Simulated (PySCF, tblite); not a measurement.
**C₅H₁₁AsO: geometry, infrared bands and NMR shifts**

Aim: predict the infrared bands and NMR shifts of C₅H₁₁AsO (`O[C@@H]1CCC[AsH]C1`).

Programs: tblite 0.8.0 and PySCF 2.14.0, with density-fitted response routines of our own. Each step states its level of theory. These are calculated values for one molecule in the gas phase, unless marked as measured. Atoms count from 0, in the outputs and in this text.

### 1 Starting geometry

18 atoms, charge 0, multiplicity 1; geometry from: force field or distance geometry start.

Bonds of the start (Å): O0–C1 1.41, C1–C2 1.55, C2–C3 1.52, C3–C4 1.52, C4–As5 1.97, As5–C6 1.97, C6–C1 1.53, O0–H7 0.99, C1–H8 1.10, C2–H9 1.12, C2–H10 1.12, C3–H11 1.11, C3–H12 1.13, C4–H13 1.12, C4–H14 1.10, As5–H15 1.56, C6–H16 1.10, C6–H17 1.11.

### 2 Optimising the geometry with GFN2-xTB

The job: settings as JSON, then the geometry in Å.

```
{"job": {"kind": "relax", "xc": "GFN2-xTB", "basis": "xTB"}, "charge": 0, "multiplicity": 1}
O     -1.665400    -0.132600     1.139700
C     -1.360900     0.105700    -0.217700
C     -0.482900    -1.049600    -0.768500
C      0.841500    -1.224400    -0.040400
C      1.756600    -0.019500    -0.176200
As     0.976300     1.539300     0.739900
C     -0.660600     1.462600    -0.355600
H     -2.335800    -0.859500     1.160300
H     -2.292100     0.145000    -0.802900
H     -1.072900    -1.994800    -0.695500
H     -0.299600    -0.869900    -1.854000
H      1.356300    -2.121800    -0.455300
H      0.654800    -1.434600     1.055500
H      1.912300     0.218400    -1.261400
H      2.744000    -0.230500     0.270500
H      1.670900     2.565000    -0.203500
H     -0.403000     1.646000    -1.414100
H     -1.348100     2.261600    -0.018800
```

Launch:

```console
OMP_NUM_THREADS=1 python probes_run.py task.json out
```

One launch serves the whole session: the jobs run in the order shown.

**Question.** This job is followed by: GFN2-xTB harmonic vibrations, gas phase; GIAO PBE0/pcSseg-1 NMR shielding, non-relativistic, gas phase. What will the session give for the following? strongest single infrared mode (GFN2-xTB); zero-point energy (GFN2-xTB); 13C shifts against TMS (PBE0/pcSseg-1); 1H shifts against TMS (PBE0/pcSseg-1); 17O shifts against H2O (PBE0/pcSseg-1); 75As shifts against AsH3 (PBE0/pcSseg-1).

The runs gave:

| quantity | value |
| --- | --- |
| strongest single infrared mode (GFN2-xTB) | 1813 cm⁻¹, 874 km/mol |
| zero-point energy (GFN2-xTB) | 93.5 kcal/mol |
| 13C shifts against TMS (PBE0/pcSseg-1) | 69.1, 41.0, 31.1, 23.5, 23.4 ppm |
| 1H shifts against TMS (PBE0/pcSseg-1) | 4.56, 3.45, 2.24, 2.19, 1.98, 1.94, 1.79, 1.66, 1.57, 1.43, 0.40 ppm |
| 17O shifts against H2O (PBE0/pcSseg-1) | 68.5 ppm |
| 75As shifts against AsH3 (PBE0/pcSseg-1) | 398 ppm |

What this shows: The optimisation took 52 steps and gained 0.202 eV; among the close pairs (by a distance rule), C3–H12 changed most, from 1.131 to 1.095 Å. All 48 modes are real, so the xTB geometry is a minimum. The strongest single mode, at 1813 cm⁻¹, moves mainly H15. Unscaled tight-binding wavenumbers are off by several per cent, some by more. Its intensities can rank the bands wrongly. The most deshielded carbon is C1 (sp3 CH bonded to O), at 69.1 ppm: deshielded by the electronegative neighbour. H8 (hydrogen on an sp3 CH bonded to O) lies farthest downfield among hydrogen, at 4.56 ppm; its carbon carries O, hence the downfield position. Spin-orbit coupling is left out, which matters for shieldings and couplings at and beside the heavy atoms.

Wall-clock, with 18 atoms in the input: PBE0/pcSseg-1 NMR shielding in PySCF, 50 s, on one thread of Intel Xeon Platinum 8259CL. The hosts were shared with other jobs, which can slow a run.
